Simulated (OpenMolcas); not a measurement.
# Re⁵⁺ among point charges: CASSCF and CASPT2 levels and susceptibility

Aim: the splitting of the states of Re⁵⁺ in the field of 5 point charges, its lowest levels with spin-orbit coupling and its magnetic susceptibility.

Program: OpenMolcas 26.06. Level of theory: state-averaged CASSCF and CASPT2, spin-orbit coupling by RASSI with atomic mean-field integrals. These are calculated values, not measurements, unless marked.

### Step 1. The atom as given

* Species: Re⁵⁺ (rhenium, Z = 75, 70 electrons)
* Basis: ANO-RCC-VDZP [7s6p4d2f1g], 68 functions
* Scalar Hamiltonian: DKH2, point nucleus
* Inactive shells: 1s 2s 2p 3s 3p 3d 4s 4p 4d 4f 5s 5p
* Active space: 2 electrons in 5 orbitals (5d)
* Some configurations of this space: 5d²
* Orbitals: optimised for each spin and parity, averaged over all roots

Outer shells as boxes (Hund's rule):

5d2
```
5d [↑ ][↑ ][  ][  ][  ]
```

The ion sits among 5 point charges of -2 e arranged as a square pyramid (C4v), 1.89 Å from the ion, with the axial distance 2.022 Å.

Each step is its own input file, run in one work folder so that later steps find the files of earlier ones. Labels, J, g values, rates, χT and fits are worked out afterwards by a script from the matrices that RASSI stores.

### Step 2. One- and two-electron integrals

Input file a.inp:

```
&GATEWAY
Coord
1

Re 0.0 0.0 0.0
Basis=ANO-RCC-VDZP
Group=NoSym
NoMove
AngMom=0.0 0.0 0.0
AMFI
XField
5 Angstrom 0
1.890000 0.000000 0.000000 -2.000000
0.000000 1.890000 0.000000 -2.000000
-1.890000 0.000000 0.000000 -2.000000
0.000000 -1.890000 0.000000 -2.000000
0.000000 0.000000 2.022300 -2.000000
&SEWARD
```

Started as:

```
> OMP_NUM_THREADS=1 MOLCAS_MEM=1689 MOLCAS_PROJECT=a pymolcas a.inp > a.log
```

The program printed:

```text
Basis set label: RE.ANO-RCC...7S6P4D2F1G.

      Electronic valence basis set:
      ------------------
      Associated Effective Charge  75.000000 au
      Associated Actual Charge     75.000000 au
      Nuclear Model: Point charge

      Shell  nPrim  nBasis  Cartesian Spherical Contaminant
         s      24       7        X
         p      21       6        X
         d      15       4                 X
         f      11       2                 X
         g       4       1                 X
                  Relativistic Douglas-Kroll-Hess integrals:
                    - DKH order of Hamiltonian: 2
                    - DKH order of Properties : 0
                  Atomic mean-field integrals
```

### Step 3. CASSCF: triplets, 10 roots

Input file a.inp:

```
&RASSCF
FileOrb=start.orb
Symmetry=1
Spin=3
nActEl=2 0 0
Inactive=34
Ras2=5
CIRoot=10 10 1
SDav=10
CIMx=300
Iter=120 100
PrWF=0.3
OrbListing=Nothing
MaxOrb=0
>>> COPY $Project.JobIph JOB001
```

start.orb holds the contracted functions of the basis, ordered by shell, or the orbitals of the step before.

The program printed (excerpt; [...] marks lines left out):

```text
[...]
      Number of active orbitals                  5
[...]
      Spin quantum number                      1.0
[...]
      Active orbitals                            5
[...]
      Number of CSFs                            10
      Number of root(s) required                10
[...]
      Convergence after 10 iterations
[...]
      Natural orbitals and occupation numbers for root  1
      sym 1:  -0.000000   0.986760   0.013240   0.986760   0.013240
      Natural orbitals and occupation numbers for root  2
      sym 1:   0.066797   0.933203   0.933203   0.066797  -0.000000
      Natural orbitals and occupation numbers for root  3
      sym 1:   0.933203   0.066797   0.066797   0.933203  -0.000000
::    RASSCF root number  1 Total energy: -16685.32641566
::    RASSCF root number  2 Total energy: -16685.32248188
::    RASSCF root number  3 Total energy: -16685.32248188
[...]
::    RASSCF root number  7 Total energy: -16685.23335285
::    RASSCF root number  8 Total energy: -16685.20402916
::    RASSCF root number  9 Total energy: -16685.20402916
::    RASSCF root number 10 Total energy: -16685.12231935
```

### Step 4. Reference wave functions, singlets, 15 roots

Input file a.inp:

```
&RASSCF
FileOrb=start.orb
Symmetry=1
Spin=1
nActEl=2 0 0
Inactive=34
Ras2=5
CIRoot=15 15 1
SDav=15
CIMx=300
Iter=120 100
PrWF=0.3
OrbListing=Nothing
MaxOrb=0
>>> COPY $Project.JobIph JOB002
```

The program printed (excerpt; [...] marks lines left out):

```text
[...]
      Number of active orbitals                  5
[...]
      Spin quantum number                      0.0
[...]
      Active orbitals                            5
[...]
      Number of CSFs                            15
      Number of root(s) required                15
[...]
      Convergence after  7 iterations
[...]
      Natural orbitals and occupation numbers for root  1
      sym 1:   0.266568   0.733432   0.266568  -0.000000   0.733432
      Natural orbitals and occupation numbers for root  2
      sym 1:   0.000000   0.957870   0.042130   0.042130   0.957870
      Natural orbitals and occupation numbers for root  3
      sym 1:   0.000003   0.254259   1.491476   0.000003   0.254259
::    RASSCF root number  1 Total energy: -16685.28105834
::    RASSCF root number  2 Total energy: -16685.27392852
::    RASSCF root number  3 Total energy: -16685.27011140
[...]
::    RASSCF root number 12 Total energy: -16685.15310786
::    RASSCF root number 13 Total energy: -16685.12827524
::    RASSCF root number 14 Total energy: -16685.09267123
::    RASSCF root number 15 Total energy: -16684.99402621
```

### Step 5. State interaction with spin-orbit coupling

Input file a.inp:

```
&RASSI
NrOfJobIphs=2 10 15
1 2 3 4 5 6 7 8 9 10
1 2 3 4 5 6 7 8 9 10 11 12 13 14 15
IphNames
JOB001
JOB002
EJob
SpinOrbit
DIPRint=1.0
SOCoupling=1000.0
Subsets=2
Property=9
'ANGMOM' 1 'ANGMOM' 2 'ANGMOM' 3 'MLTPL  1' 1 'MLTPL  1' 2 'MLTPL  1' 3
'AMFI' 1 'AMFI' 2 'AMFI' 3
SOProperty=3
'ANGMOM' 1 'ANGMOM' 2 'ANGMOM' 3
```

Started as:

```
> OMP_NUM_THREADS=1 MOLCAS_MEM=1689 MOLCAS_PROJECT=a pymolcas a.inp > a.log
```

The program printed (excerpt; [...] marks lines left out):

```text
SPIN-FREE ENERGIES:
  (Shifted by EMIN (a.u.) =     -16685.3264156635)
 SF State       Relative EMIN(au)   Rel lowest level(eV)    D:o, cm**(-1)      L_eff
     1             0.0000000000        0.0000000000              0.0000         2.7
     2             0.0039337884        0.1070438366            863.3668         2.5
     3             0.0039337884        0.1070438366            863.3668         2.5
     4             0.0309068638        0.8410186083           6783.2725         2.9
    11             0.0453573230        1.2342356356           9954.7817         2.2
    12             0.0524871401        1.4282478412          11519.5957         2.8
     5             0.0546749571        1.4877813754          11999.7661         2.5
     6             0.0546749571        1.4877813754          11999.7661         2.5
    13             0.0563042626        1.5321170372          12357.3573         3.6
    14             0.0576161413        1.5678150760          12645.2814         3.6
[...]
Eigenvalues of complex Hamiltonian:
   -----------------------------------
  (Shifted by EMIN (a.u.) =     -16685.3264156635)
 SO State       Relative EMIN(au)   Rel lowest level(eV)    D:o, cm**(-1)     J-value
     1            -0.0400158982        0.0000000000              0.0000         1.7
     2            -0.0265435580        0.3666010528           2956.8369         1.8
     3            -0.0265435580        0.3666010530           2956.8369         1.8
     4            -0.0178880905        0.6021283239           4856.4925         1.5
     5            -0.0061576600        0.9213295987           7431.0244         1.4
     6            -0.0055960428        0.9366119808           7554.2851         2.5
     7             0.0100756605        1.3630607515          10993.8264         2.9
     8             0.0100756605        1.3630607515          10993.8264         2.9
     9             0.0132191253        1.4485987879          11683.7372         2.2
    10             0.0148883094        1.4940196003          12050.0807         3.4
    11             0.0224517710        1.6998318748          13710.0687         2.7
[...]
```

These steps: 6.7 s of run time, 1 thread of Arm Neoverse V1, shared host.

Spin-free states:

| state | degeneracy | E (cm-1) | free-ion L (%) |
| --- | --- | --- | --- |
| triplet | 1 | 0 | F (87) |
| triplet | 2 | 863 | F (73) |
| triplet | 1 | 6783 | F (100) |
| singlet | 1 | 9955 | D (90) |
| singlet | 1 | 11520 | D (63) |
| triplet | 2 | 12000 | F (73) |
| singlet | 1 | 12357 | G (90) |
| singlet | 2 | 12645 | G (84) |
| singlet | 1 | 19082 | G (90) |
| triplet | 1 | 20425 | F (100) |
| singlet | 1 | 21655 | D (69) |
| singlet | 2 | 22915 | D (56) |
| triplet | 2 | 26861 | F (54) |
| singlet | 1 | 31560 | G (63) |
| singlet | 2 | 38037 | G (72) |
| singlet | 1 | 43487 | G (66) |
| triplet | 1 | 44794 | P (87) |
| singlet | 1 | 51301 | G (100) |
| singlet | 1 | 72951 | S (49) |

With spin-orbit coupling:

| E (cm-1) | Degeneracy | 2S+1 | g |
| --- | --- | --- | --- |
| 0.0 | 1 | 3 |  |
| 2957 | 2 | 3 | 0.00 0.00 2.48 |
| 4856 | 1 | 3 |  |
| 7431 | 1 | 3 |  |
| 7554 | 1 | 3 |  |
| 10994 | 2 | 3 | 0.00 0.00 1.88 |
| 11684 | 1 | 3 |  |
| 12050 | 1 | 3 |  |
| 13710 | 2 | 3 |  |
| 15211 | 1 | 3 |  |
| 17845 | 1 | 3 |  |
| 20411 | 2 | 3 | 0.00 0.00 3.09 |
| 20849 | 1 | 3 |  |
| 23315 | 1 | 3 |  |
| 23657 | 1 | 1 |  |
| 23765 | 2 | 1 | 0.00 0.00 0.44 |
| 23792 | 1 | 1 |  |
| 24342 | 1 | 1 |  |
| 26437 | 1 | 1 |  |
| 28057 | 2 | 3 | 0.00 0.00 2.12 |
| 30217 | 1 | 3 |  |
| 31113 | 2 | 3 | 0.00 0.00 3.29 |
| 31260 | 1 | 1 |  |
| 34336 | 1 | 3 |  |

Principal g values are given for doublets only; a zero marks a field direction without first-order Zeeman splitting.

Powder χT (cm³ K/mol): 0.00 at 2 K, 0.00 at 5 K, 0.00 at 10 K, 0.00 at 20 K, 0.00 at 50 K, 0.01 at 100 K, 0.01 at 150 K, 0.01 at 200 K, 0.02 at 250 K, 0.02 at 300 K.

### Step 6. CASPT2: IPEA 0.25, imaginary shift 0.1 (closed shells correlated: 4f 5s 5p)

Input file a.inp:

```
>>> COPY JOB001 $Project.JobIph
&CASPT2
Multistate=10 1 2 3 4 5 6 7 8 9 10
NoMult
Frozen=23
IPEA=0.25
Imaginary=0.1
MaxIter=60
WThr=0.0 0.3 0.05
PrWF=0.5
NoMix
>>> COPY JOB002 $Project.JobIph
&CASPT2
Multistate=15 1 2 3 4 5 6 7 8 9 10 11 12 13 14 15
NoMult
Frozen=23
IPEA=0.25
Imaginary=0.1
MaxIter=60
WThr=0.0 0.3 0.05
PrWF=0.5
NoMix
```

The program printed:

```text
Orbital specifications:
      -----------------------

      Symmetry species                           1
                                                 a
      Frozen orbitals                           23
      Inactive orbitals                         11
      Active orbitals                            5
      Secondary orbitals                        29
      Deleted orbitals                           0
      Number of basis functions                 68
Type of calculation                        SS-CASPT2
      Fock operator                              state-specific
      IPEA shift                                 0.25
      Real shift                                 0.00
      Imaginary shift                            0.10
      The input orbitals will be transformed to quasi-canonical
Reference energy:      -16685.3264156635
      E2 (Non-variational):      -0.7072443898
      Shift correction:          -0.0000874652
      E2 (Variational):          -0.7073318551
      Total energy:          -16686.0337475186
      Residual norm:              0.0000005854
      Reference weight:           0.93609
      Contributions to the CASPT2 correlation energy
      Active & Virtual Only:         -0.0027488897
      One Inactive Excited:          -0.0851984888
      Two Inactive Excited:          -0.6192970113
Reference energy:      -16685.3224818751
      E2 (Non-variational):      -0.7102648980
      Shift correction:          -0.0000928447
      E2 (Variational):          -0.7103577427
      Total energy:          -16686.0328396178
      Residual norm:              0.0000007921
      Reference weight:           0.93506
      Contributions to the CASPT2 correlation energy
      Active & Virtual Only:         -0.0035691329
      One Inactive Excited:          -0.0845697528
      Two Inactive Excited:          -0.6221260123
::    CASPT2 Root  1     Total energy: -16686.03374752
::    CASPT2 Root  2     Total energy: -16686.03283962
::    CASPT2 Root  3     Total energy: -16686.03283962
::    CASPT2 Root  4     Total energy: -16686.00398913
::    CASPT2 Root  5     Total energy: -16685.98139167
::    CASPT2 Root  6     Total energy: -16685.98139169
::    CASPT2 Root  7     Total energy: -16685.94162818
::    CASPT2 Root  8     Total energy: -16685.91493065
::    CASPT2 Root  9     Total energy: -16685.91493066
::    CASPT2 Root 10     Total energy: -16685.83617794
Orbital specifications:
      -----------------------

      Symmetry species                           1
                                                 a
      Frozen orbitals                           23
      Inactive orbitals                         11
      Active orbitals                            5
      Secondary orbitals                        29
      Deleted orbitals                           0
      Number of basis functions                 68
Type of calculation                        SS-CASPT2
      Fock operator                              state-specific
      IPEA shift                                 0.25
      Real shift                                 0.00
      Imaginary shift                            0.10
      The input orbitals will be transformed to quasi-canonical
Reference energy:      -16685.2810583405
      E2 (Non-variational):      -0.7147377972
      Shift correction:          -0.0001397465
      E2 (Variational):          -0.7148775437
      Total energy:          -16685.9959358842
      Residual norm:              0.0000000624
      Reference weight:           0.93203
      Contributions to the CASPT2 correlation energy
      Active & Virtual Only:         -0.0072185499
      One Inactive Excited:          -0.0837902014
      Two Inactive Excited:          -0.6237290458
Reference energy:      -16685.2739285235
      E2 (Non-variational):      -0.7123053125
      Shift correction:          -0.0001006813
      E2 (Variational):          -0.7124059938
      Total energy:          -16685.9863345173
      Residual norm:              0.0000005463
      Reference weight:           0.93423
      Contributions to the CASPT2 correlation energy
      Active & Virtual Only:         -0.0059867608
      One Inactive Excited:          -0.0843480195
      Two Inactive Excited:          -0.6219705322
::    CASPT2 Root  1     Total energy: -16685.99593588
::    CASPT2 Root  2     Total energy: -16685.98633452
::    CASPT2 Root  3     Total energy: -16685.98632181
::    CASPT2 Root  4     Total energy: -16685.98371678
::    CASPT2 Root  5     Total energy: -16685.98371675
::    CASPT2 Root  6     Total energy: -16685.95418271
::    CASPT2 Root  7     Total energy: -16685.95038165
::    CASPT2 Root  8     Total energy: -16685.93613541
::    CASPT2 Root  9     Total energy: -16685.93613541
::    CASPT2 Root 10     Total energy: -16685.89679868
::    CASPT2 Root 11     Total energy: -16685.86659809
::    CASPT2 Root 12     Total energy: -16685.86659810
::    CASPT2 Root 13     Total energy: -16685.84423291
::    CASPT2 Root 14     Total energy: -16685.80519464
::    CASPT2 Root 15     Total energy: -16685.71110701
```

This run took 7.5 s in all on 1 thread of Arm Neoverse V1, shared host.

SS-CASPT2: lowest energy less the reference's lowest, -0.7073 hartree; reference weights 0.922 to 0.936.

States without spin-orbit coupling:

| state | degeneracy | E (cm-1) | free-ion L (%) |
| --- | --- | --- | --- |
| triplet | 1 | 0 | F (87) |
| triplet | 2 | 199 | F (73) |
| triplet | 1 | 6531 | F (100) |
| singlet | 1 | 8299 | D (90) |
| singlet | 1 | 10406 | D (63) |
| singlet | 1 | 10409 | G (90) |
| singlet | 2 | 10980 | G (84) |
| triplet | 2 | 11491 | F (73) |
| singlet | 1 | 17462 | G (90) |
| singlet | 1 | 18297 | D (69) |
| triplet | 1 | 20218 | F (100) |
| singlet | 2 | 21423 | D (56) |
| triplet | 2 | 26077 | F (54) |
| singlet | 1 | 30057 | G (63) |
| singlet | 2 | 36685 | G (72) |
| singlet | 1 | 41594 | G (66) |
| triplet | 1 | 43362 | P (87) |
| singlet | 1 | 50162 | G (100) |
| singlet | 1 | 70811 | S (49) |

With spin-orbit coupling:

```json
{"E (cm-1)": "0", "Degeneracy": "1", "2S+1": "3", "g": ""}
{"E (cm-1)": "3160", "Degeneracy": "2", "2S+1": "3", "g": "0.00 0.00 2.40"}
{"E (cm-1)": "4810", "Degeneracy": "1", "2S+1": "3", "g": ""}
{"E (cm-1)": "7060", "Degeneracy": "1", "2S+1": "3", "g": ""}
{"E (cm-1)": "7470", "Degeneracy": "1", "2S+1": "3", "g": ""}
{"E (cm-1)": "11270", "Degeneracy": "2", "2S+1": "3", "g": "0.00 0.00 2.15"}
{"E (cm-1)": "11600", "Degeneracy": "1", "2S+1": "3", "g": ""}
{"E (cm-1)": "12070", "Degeneracy": "1", "2S+1": "3", "g": ""}
{"E (cm-1)": "13640", "Degeneracy": "2", "2S+1": "3", "g": "0.00 0.00 0.14"}
{"E (cm-1)": "15260", "Degeneracy": "1", "2S+1": "3", "g": ""}
{"E (cm-1)": "17860", "Degeneracy": "1", "2S+1": "3", "g": ""}
{"E (cm-1)": "20220", "Degeneracy": "1", "2S+1": "3", "g": ""}
{"E (cm-1)": "20380", "Degeneracy": "2", "2S+1": "3", "g": "0.00 0.00 2.73"}
{"E (cm-1)": "23140", "Degeneracy": "2", "2S+1": "1", "g": "0.00 0.00 0.18"}
{"E (cm-1)": "23160", "Degeneracy": "1", "2S+1": "3", "g": ""}
{"E (cm-1)": "23360", "Degeneracy": "1", "2S+1": "3", "g": ""}
{"E (cm-1)": "23400", "Degeneracy": "1", "2S+1": "1", "g": ""}
{"E (cm-1)": "23680", "Degeneracy": "1", "2S+1": "1", "g": ""}
{"E (cm-1)": "25840", "Degeneracy": "1", "2S+1": "1", "g": ""}
{"E (cm-1)": "27800", "Degeneracy": "2", "2S+1": "3", "g": "0.00 0.00 1.69"}
{"E (cm-1)": "29070", "Degeneracy": "1", "2S+1": "1", "g": ""}
{"E (cm-1)": "30140", "Degeneracy": "1", "2S+1": "3", "g": ""}
{"E (cm-1)": "30930", "Degeneracy": "2", "2S+1": "3", "g": "0.00 0.00 3.80"}
{"E (cm-1)": "33900", "Degeneracy": "1", "2S+1": "3", "g": ""}
```

Powder χT (cm³ K/mol): 0.00 at 2 K, 0.00 at 5 K, 0.00 at 10 K, 0.00 at 20 K, 0.00 at 50 K, 0.01 at 100 K, 0.01 at 150 K, 0.01 at 200 K, 0.02 at 250 K, 0.02 at 300 K.

### Step 7. The methods side by side

A. CASSCF
B. SS-CASPT2, IPEA 0.25, imaginary shift 0.1 (closed shells correlated: 4f 5s 5p)

| method | ground state | first state of that spin (cm-1) | first gap with spin-orbit (cm-1) | χT at 300 K |
| --- | --- | --- | --- | --- |
| A | triplet | triplet 863.4 | 2956.8 | 0.02 |
| B | triplet | triplet 199.3 | 3163.4 | 0.02 |

### Step 8. What came out

| quantity | value |
| --- | --- |
| method | SS-CASPT2, IPEA 0.25, imaginary shift 0.1 (closed shells correlated: 4f 5s 5p) |
| spin-free ground state | triplet, 1-fold in its orbital part |
| first state of the same spin within the active space | triplet at 199 cm⁻¹ |
| lowest level | 1-fold |
| next level | 3163.4 cm⁻¹ |
| χT at 300 K | 0.02 cm³ K/mol |
| effective moment at 300 K | 0.41 μB |

Cost by method:

| method | time of its own steps | time with the reference |
| --- | --- | --- |
| A. CASSCF | 6.7 s | 6.7 s |
| B. SS-CASPT2, IPEA 0.25, imaginary shift 0.1, +4f 5s 5p | 7.5 s | 14 s |

Times are of one thread on a shared host.

What this shows: The spin-free ground state (triplet) comes to 87 % from free-ion F terms and keeps the highest spin of the shell. χT at 300 K is 0.02, against 1.00 cm³ K/mol for the spin alone, so spin-orbit coupling lowers it. The field of point charges can differ much from that of real complexes. This is an electrostatic model: the charges have no orbitals.
